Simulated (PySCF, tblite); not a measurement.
# C5H11ClGeN2: geometry, infrared bands and NMR shifts

Wanted: the infrared bands and NMR shifts of C5H11ClGeN2 (`C/N=C\[C@@H]1C[CH2][Ge@]1([NH2])[Cl]`), by calculation.

The runs use tblite 0.8.0 and PySCF 2.14.0, with density-fitted response routines of our own; the level of theory stands in each step. All values are computed, except where a source is named. Atoms are numbered from 0 throughout.

### 1 The molecule as given

20 atoms, charge 0, multiplicity 1; geometry from: force field or distance geometry start.

Bonds of the start (Å): C0–N1 1.44, N1–C2 1.28, C2–C3 1.52, C3–C4 1.54, C4–C5 1.54, C5–Ge6 1.94, Ge6–N7 1.86, Ge6–Cl8 2.16, Ge6–C3 1.93, C0–H9 1.12, C0–H10 1.10, C0–H11 1.11, C2–H12 1.08, C3–H13 1.11, C4–H14 1.10, C4–H15 1.12, C5–H16 1.10, C5–H17 1.11, N7–H18 1.05, N7–H19 1.04.

### 2 Relaxing the molecule with GFN2-xTB

What the job is given:

```
{"job": {"kind": "relax", "xc": "GFN2-xTB", "basis": "xTB"}, "charge": 0, "multiplicity": 1}
C      2.319600     1.015600     1.124100
N      2.381900    -0.311000     0.562700
C      1.373500    -1.055800     0.290800
C     -0.065300    -0.592400     0.486900
C     -1.106800    -1.701100     0.224600
C     -1.798500    -1.032300    -0.979100
Ge    -0.669300     0.543800    -0.953500
N     -1.533600     2.089200    -0.369000
Cl     0.677900     0.761500    -2.632600
H      1.795800     0.998400     2.115000
H      3.336400     1.405700     1.269200
H      1.772400     1.693800     0.430200
H      1.546900    -2.043200    -0.099400
H     -0.224700    -0.138500     1.489400
H     -0.667900    -2.670800    -0.065300
H     -1.810600    -1.812400     1.083600
H     -1.659600    -1.606400    -1.912100
H     -2.855700    -0.785500    -0.765900
H     -2.029000     2.484400    -1.200600
H     -0.788900     2.767600    -0.102200
```

Started as:

```
OMP_NUM_THREADS=1 python probes_run.py task.json out
```

The driver reads the jobs from task.json and runs them one after another.

Log:

```text
step      E/eV     max force
  0    -778.64545    3.096
  1    -778.92549    1.530
  2    -779.01858    1.431
  3    -779.08302    0.581
  4    -779.13013    0.512
  5    -779.15279    0.432
  6    -779.17539    0.269
  7    -779.18427    0.290
  8    -779.19163    0.225
  9    -779.19658    0.174
 10    -779.20066    0.114
 11    -779.20385    0.127
 12    -779.20674    0.171
 13    -779.20923    0.155
 14    -779.21119    0.088
 15    -779.21277    0.093
 16    -779.21438    0.105
 17    -779.21608    0.125
 18    -779.21774    0.091
 19    -779.21920    0.102
 20    -779.22039    0.073
 21    -779.22133    0.069
 22    -779.22208    0.059
 23    -779.22269    0.069
 24    -779.22323    0.053
 25    -779.22375    0.051
 26    -779.22427    0.065
 27    -779.22479    0.079
 28    -779.22525    0.063
 29    -779.22561    0.038
 30    -779.22592    0.053
 31    -779.22626    0.079
 32    -779.22665    0.080
 33    -779.22703    0.055
 34    -779.22736    0.042
 35    -779.22768    0.058
 36    -779.22805    0.081
 37    -779.22841    0.070
 38    -779.22868    0.038
 39    -779.22887    0.026
 40    -779.22904    0.043
 41    -779.22924    0.056
 42    -779.22944    0.045
 43    -779.22960    0.024
 44    -779.22975    0.025
 45    -779.22990    0.038
 46    -779.23005    0.040
 47    -779.23018    0.030
 48    -779.23030    0.030
 49    -779.23042    0.029
 50    -779.23058    0.043
 51    -779.23077    0.048
 52    -779.23096    0.039
 53    -779.23111    0.026
 54    -779.23123    0.023
 55    -779.23132    0.027
 56    -779.23141    0.032
 57    -779.23151    0.030
 58    -779.23161    0.023
 59    -779.23170    0.020
 60    -779.23178    0.021
 61    -779.23187    0.026
 62    -779.23197    0.028
 63    -779.23208    0.028
 64    -779.23220    0.029
 65    -779.23236    0.035
 66    -779.23256    0.048
 67    -779.23284    0.056
 68    -779.23312    0.070
 69    -779.23338    0.052
 70    -779.23359    0.035
 71    -779.23383    0.030
 72    -779.23399    0.030
 73    -779.23428    0.034
 74    -779.23450    0.039
 75    -779.23475    0.057
 76    -779.23496    0.066
 77    -779.23535    0.044
 78    -779.23586    0.038
 79    -779.23627    0.062
 80    -779.23682    0.099
 81    -779.23732    0.046
 82    -779.23773    0.109
 83    -779.23814    0.084
 84    -779.23848    0.042
 85    -779.23922    0.093
 86    -779.23971    0.091
 87    -779.24040    0.090
 88    -779.24082    0.043
 89    -779.24119    0.059
 90    -779.24162    0.049
 91    -779.24222    0.049
 92    -779.24269    0.047
 93    -779.24308    0.056
 94    -779.24358    0.058
 95    -779.24418    0.118
 96    -779.24484    0.100
 97    -779.24561    0.118
 98    -779.24635    0.090
 99    -779.24685    0.066
100    -779.24751    0.056
101    -779.24844    0.137
102    -779.24973    0.205
103    -779.25043    0.223
104    -779.25204    0.074
105    -779.25302    0.124
106    -779.25445    0.137
107    -779.25615    0.130
108    -779.25774    0.123
109    -779.25895    0.189
110    -779.26042    0.135
111    -779.26205    0.157
112    -779.26445    0.118
113    -779.26573    0.104
114    -779.26695    0.085
115    -779.26750    0.139
116    -779.26775    0.196
117    -779.26903    0.053
118    -779.26967    0.091
119    -779.27029    0.079
120    -779.27075    0.078
121    -779.27134    0.048
122    -779.27195    0.034
123    -779.27221    0.040
124    -779.27234    0.049
125    -779.27250    0.035
126    -779.27278    0.055
127    -779.27312    0.067
128    -779.27349    0.060
129    -779.27381    0.042
130    -779.27408    0.032
131    -779.27437    0.048
132    -779.27475    0.060
133    -779.27516    0.052
134    -779.27550    0.046
135    -779.27582    0.047
136    -779.27616    0.046
137    -779.27657    0.064
138    -779.27703    0.070
139    -779.27730    0.097
140    -779.27770    0.043
141    -779.27794    0.048
142    -779.27827    0.042
143    -779.27849    0.072
144    -779.27878    0.044
145    -779.27901    0.034
146    -779.27922    0.027
147    -779.27938    0.025
148    -779.27949    0.054
149    -779.27960    0.023
150    -779.27971    0.021
151    -779.27986    0.030
152    -779.28001    0.036
153    -779.28020    0.037
154    -779.28037    0.032
155    -779.28052    0.036
156    -779.28067    0.031
157    -779.28086    0.043
158    -779.28113    0.045
159    -779.28149    0.043
160    -779.28188    0.049
161    -779.28224    0.041
162    -779.28253    0.058
163    -779.28275    0.052
164    -779.28292    0.057
165    -779.28303    0.038
166    -779.28312    0.034
167    -779.28321    0.021
168    -779.28328    0.022
169    -779.28333    0.020
170    -779.28336    0.018
171    -779.28338    0.016
172    -779.28341    0.022
173    -779.28346    0.020
174    -779.28351    0.022
175    -779.28356    0.017
176    -779.28360    0.022
177    -779.28363    0.019
178    -779.28365    0.020
179    -779.28369    0.016
180    -779.28374    0.019
181    -779.28380    0.017
182    -779.28386    0.022
183    -779.28393    0.026
184    -779.28401    0.023
185    -779.28411    0.018
186    -779.28419    0.025
187    -779.28427    0.019
188    -779.28432    0.021
189    -779.28439    0.015
190    -779.28445    0.015
191    -779.28451    0.019
192    -779.28456    0.032
193    -779.28461    0.016
194    -779.28464    0.028
195    -779.28467    0.015
196    -779.28471    0.011
197    -779.28475    0.011
198    -779.28478    0.013
199    -779.28482    0.018
200    -779.28485    0.019
201    -779.28487    0.015
202    -779.28489    0.009
```

Relaxation path: (not every step is listed)

```
step  energy from step 0 (eV)  largest force (eV/Å)
   0                   0.0000                3.0958
   1                  -0.2800                1.5300
   2                  -0.3731                1.4309
   3                  -0.4376                0.5808
   4                  -0.4847                0.5125
   5                  -0.5073                0.4319
   6                  -0.5299                0.2689
   7                  -0.5388                0.2897
   8                  -0.5462                0.2249
  26                  -0.5788                0.0647
  44                  -0.5843                0.0248
  62                  -0.5865                0.0278
  80                  -0.5914                0.0994
  98                  -0.6009                0.0903
 116                  -0.6223                0.1963
 134                  -0.6300                0.0456
 152                  -0.6346                0.0355
 170                  -0.6379                0.0185
 188                  -0.6389                0.0214
 197                  -0.6393                0.0114
 198                  -0.6393                0.0131
 199                  -0.6394                0.0176
 200                  -0.6394                0.0193
 201                  -0.6394                0.0154
 202                  -0.6394                0.0092
```

Close pairs (by a distance rule), those that changed most:

```
   bond  before (Å)  after (Å)  change (Å)
 C3–Ge6       1.931      2.068      +0.136
 C5–Ge6       1.939      2.048      +0.109
  C2–C3       1.524      1.473      -0.051
Ge6–Cl8       2.164      2.122      -0.042
 N7–H18       1.046      1.009      -0.036
 N7–H19       1.042      1.010      -0.033
  C0–H9       1.121      1.095      -0.026
 C4–H15       1.116      1.090      -0.026
```

The final coordinates are the input of the step that follows.

### 3 Infrared spectrum with GFN2-xTB

What the job is given:

```
{"job": {"kind": "ir", "xc": "GFN2-xTB", "basis": "xTB"}, "charge": 0, "multiplicity": 1}
C      2.190606     0.993058     1.309550
N      2.407786    -0.371645     0.928397
C      1.432361    -1.080446     0.554430
C      0.018711    -0.679544     0.449381
C     -0.975458    -1.742498    -0.038473
C     -1.958744    -0.965342    -0.925203
Ge    -0.605946     0.564005    -1.079874
N     -0.999518     2.320676    -0.683250
Cl     0.588167     0.677654    -2.829957
H      1.636424     1.055965     2.251461
H      3.163873     1.463444     1.442674
H      1.617798     1.542991     0.548186
H      1.677186    -2.093983     0.248334
H     -0.308217    -0.210987     1.381478
H     -0.444390    -2.483626    -0.637626
H     -1.469168    -2.260004     0.784528
H     -2.283624    -1.502569    -1.811199
H     -2.841814    -0.646153    -0.374463
H     -1.772213     2.478492    -0.053671
H     -1.078969     2.951189    -1.467737
```

Log:

```text
mode    cm-1     km/mol
  1      44.8      0.36
  2      63.3      0.41
  3      77.2      0.27
  4     111.9      4.32
  5     125.0      8.45
  6     139.6      1.97
  7     149.3     17.12
  8     160.8      7.69
  9     167.9      4.27
 10     248.1      9.77
 11     309.1      3.80
 12     350.3     26.79
 13     391.2     35.13
 14     432.2     17.42
 15     464.0    213.56
 16     529.3     63.07
 17     575.4     26.99
 18     616.3     71.50
 19     637.7     22.99
 20     696.3     23.37
 21     733.9    106.03
 22     836.5     12.68
 23     884.6     20.29
 24     967.4      6.57
 25     992.2     33.75
 26    1012.6      3.08
 27    1037.6     27.96
 28    1075.4      1.89
 29    1097.6     36.65
 30    1112.6     25.70
 31    1125.1      8.50
 32    1145.9      6.04
 33    1199.7      2.62
 34    1235.2      2.44
 35    1306.1      2.44
 36    1333.6     22.49
 37    1385.3      7.40
 38    1445.7      0.46
 39    1459.9     15.82
 40    1462.8     18.41
 41    1478.4      2.28
 42    1486.0      0.58
 43    1698.0    178.07
 44    2863.8     48.45
 45    2918.9     18.33
 46    2931.7     31.39
 47    2973.2     18.99
 48    2985.8     22.77
 49    2990.3     62.37
 50    2995.4     68.25
 51    3013.3     30.71
 52    3017.5     30.37
 53    3429.1      6.12
 54    3464.6      0.79
```

The strongest bands and the atoms that carry them (share of the mass-weighted mode):

```
cm⁻¹  km/mol                                  atoms
 464   213.6            N7 40 %, H18 20 %, H19 19 %
 529    63.1    C3 27 %, C5 12 %, H12 11 %, C2 10 %
 616    71.5  N7 39 %, H18 25 %, H19 17 %, Ge6 13 %
 734   106.0            H18 41 %, H19 41 %, N7 11 %
1698   178.1                       C2 52 %, N1 45 %
2864    48.5                               H11 92 %
2990    62.4                     H17 60 %, H15 31 %
2995    68.2                               H12 88 %
```

### 4 NMR shieldings: PBE0/pcSseg-1

Settings changed since step 3:

```diff
@@ -1,2 +1,2 @@
-{"job": {"kind": "ir", "xc": "GFN2-xTB", "basis": "xTB"}, "charge": 0, "multiplicity": 1}
+{"job": {"kind": "nmr", "xc": "PBE0", "basis": "pcSseg-1"}, "charge": 0, "multiplicity": 1}
 C      2.190606     0.993058     1.309550
```

Method: GIAO PBE0/pcSseg-1 NMR shielding, non-relativistic, gas phase.

Log:

```text
coarse grid: 77064 points
cycle   1  E = -2842.6863300433  dE =  3.723e-01  |g| = 1.060e+00  |ddm| = 4.211e+00
cycle   2  E = -2842.5689763108  dE =  1.174e-01  |g| = 1.305e+00  |ddm| = 1.725e+00
cycle   3  E = -2842.8169758866  dE = -2.480e-01  |g| = 1.979e-01  |ddm| = 1.152e+00
cycle   4  E = -2842.8231659592  dE = -6.190e-03  |g| = 1.087e-01  |ddm| = 2.366e-01
cycle   5  E = -2842.8256334097  dE = -2.467e-03  |g| = 1.609e-02  |ddm| = 1.072e-01
cycle   6  E = -2842.8256969394  dE = -6.353e-05  |g| = 4.368e-03  |ddm| = 2.197e-02
cycle   7  E = -2842.8257005995  dE = -3.660e-06  |g| = 1.725e-03  |ddm| = 4.945e-03
final grid: 161904 points
cycle   8  E = -2842.8257111170  dE =  8.843e-07  |g| = 2.718e-03  |ddm| = 5.401e-03
cycle   9  E = -2842.8257082535  dE =  2.864e-06  |g| = 4.424e-03  |ddm| = 6.439e-03
cycle  10  E = -2842.8257128870  dE = -4.634e-06  |g| = 1.568e-04  |ddm| = 3.899e-03
cycle  11  E = -2842.8257128931  dE = -6.045e-09  |g| = 4.379e-05  |ddm| = 1.935e-04
cycle  12  E = -2842.8257128934  dE = -2.947e-10  |g| = 1.098e-05  |ddm| = 4.240e-05
converged SCF energy = -2842.8257128934

GIAO shielding tensors (ppm)
atom      isotropic    diamagn.    paramagn.     s11        s22        s33       span
  0 C      144.296     251.575    -107.279    127.699    134.345    170.844     43.145
  1 N     -109.920     326.817    -436.736   -475.873   -125.989    272.103    747.976
  2 C       14.962     249.952    -234.990    -93.592     37.140    101.338    194.930
  3 C      119.060     256.105    -137.045     58.125    136.780    162.276    104.151
  4 C      161.220     249.435     -88.215    148.233    163.474    171.952     23.719
  5 C      137.504     254.984    -117.480     79.350    157.133    176.029     96.679
  6 Ge    1204.888    2756.011   -1551.124   1121.418   1213.925   1279.320    157.902
  7 N      219.792     318.927     -99.135    187.514    212.349    259.514     72.000
  8 Cl     934.058    1149.452    -215.394    875.484    909.260   1017.430    141.946
  9 H       28.794      31.435      -2.640     25.549     27.470     33.364      7.815
 10 H       27.423      29.013      -1.590     23.836     26.252     32.181      8.345
 11 H       28.364      32.928      -4.564     23.244     28.837     33.011      9.767
 12 H       23.696      30.385      -6.689     20.612     22.442     28.033      7.422
 13 H       27.928      34.833      -6.905     23.889     28.625     31.270      7.381
 14 H       29.590      32.145      -2.556     26.554     27.257     34.958      8.404
 15 H       29.477      30.366      -0.889     25.230     26.499     36.703     11.473
 16 H       28.978      30.101      -1.123     23.963     26.718     36.254     12.292
 17 H       29.045      31.429      -2.385     24.867     27.991     34.276      9.410
 18 H       30.625      32.085      -1.460     23.276     26.374     42.225     18.949
 19 H       30.431      29.728       0.703     22.710     26.892     41.691     18.981
```

It took 61 s on 1 thread of Arm Neoverse V2, shared host; peak memory 1.1 GiB.

The references, computed at this level on geometries of the same kind, shield at (ppm): 1H TMS 31.72, 13C TMS 186.9, 15N NH3 267.7, 73Ge GeMe4 1331, 35Cl HCl 950. Their shielding less the atom's gives the shift. The references are single molecules in the gas phase, so shifts against H2O, NH3, PH3, H3PO4 or CFCl3 are not on the usual liquid scales and can be off by tens of ppm. Atoms listed in one row are averaged.

| atoms | environment | σ (ppm) | δ (ppm) |
| --- | --- | --- | --- |
| C2 | C=N carbon | 15.0 | 172.0 |
| C3 | sp3 CH bonded to Ge | 119.1 | 67.9 |
| C5 | sp3 CH2 bonded to Ge | 137.5 | 49.4 |
| C0 | methyl carbon bonded to N | 144.3 | 42.6 |
| C4 | sp3 CH2 in a ring | 161.2 | 25.7 |
| H12 | hydrogen on a C=N carbon | 23.70 | 8.02 |
| H13 | hydrogen on an sp3 CH bonded to Ge | 27.93 | 3.79 |
| H9, H10, H11 | hydrogen on a methyl carbon bonded to N | 28.19 | 3.52 |
| H16 | hydrogen on an sp3 CH2 bonded to Ge | 28.98 | 2.74 |
| H17 | hydrogen on an sp3 CH2 bonded to Ge | 29.04 | 2.67 |
| H15 | hydrogen on an sp3 CH2 in a ring | 29.48 | 2.24 |
| H14 | hydrogen on an sp3 CH2 in a ring | 29.59 | 2.13 |
| H18, H19 | hydrogen on a nitrogen bonded to Ge | 30.53 | 1.19 |
| N1 | imine nitrogen | -109.9 | 377.6 |
| N7 | nitrogen bonded to Ge, 2 H | 219.8 | 47.9 |
| Ge6 | germanium bonded to 2 C, Cl, N, in a 4-membered ring | 1205 | 126 |
| Cl8 | chlorine bonded to Ge | 934 | 16 |

Charges from the same density, by scheme (e):

```csv
atoms,Mulliken,IAO,Hirshfeld,ESP fit
C0,-0.13,-0.31,-0.08,0.15
N1,-0.42,-0.29,-0.17,-0.51
C2,0.18,0.02,0.02,0.09
C3,-0.61,-0.38,-0.10,-0.03
C4,-0.10,-0.25,-0.08,0.04
C5,-0.44,-0.51,-0.15,-0.51
Ge6,1.01,0.98,0.45,0.55
N7,-0.67,-0.79,-0.32,-1.01
Cl8,-0.33,-0.29,-0.15,-0.17
```

Mayer bond orders: C0–N1 0.99, N1–C2 1.98, C2–C3 0.98, C3–C4 0.96, C4–C5 0.99, C5–Ge6 0.92, Ge6–N7 0.93, Ge6–Cl8 0.95, Ge6–C3 0.84.

Ring of atoms C3, C4, C5, Ge6: NICS(0) -2.7, NICS(1) -1.7, NICS(1)zz 2.9 ppm (means of both faces).

### 5 Outcome

```
                                                              quantity                                               value
                             strongest single infrared mode (GFN2-xTB)                                464 cm⁻¹, 214 km/mol
                                          zero-point energy (GFN2-xTB)                                       96.3 kcal/mol
                                13C shifts against TMS (PBE0/pcSseg-1)                   172.0, 67.9, 49.4, 42.6, 25.7 ppm
1H shifts against TMS (PBE0/pcSseg-1, means over atoms taken as alike)  8.02, 3.79, 3.52, 2.74, 2.67, 2.24, 2.13, 1.19 ppm
                                15N shifts against NH3 (PBE0/pcSseg-1)                                     377.6, 47.9 ppm
                             73Ge shifts against GeMe4 (PBE0/pcSseg-1)                                             126 ppm
                               35Cl shifts against HCl (PBE0/pcSseg-1)                                              16 ppm
```

**Reading.** Relaxing lowered the energy by 0.639 eV in 202 steps; the close pair that moved most is C3–Ge6, from 1.931 to 2.068 Å. All 54 modes are real, so the xTB geometry is a minimum. The strongest single mode, at 464 cm⁻¹, has its largest shares on N7, H18 and H19 (the list is cut at 3 atoms). GFN2-xTB is a fitted tight-binding method: band positions and strengths are rough. Its intensities can rank the bands wrongly. At PBE0/pcSseg-1: The largest span, 748 ppm, is at N1, where the paramagnetic term is -437 ppm. Spin-orbit coupling is left out, which matters for shieldings and couplings at and beside the heavy atoms.
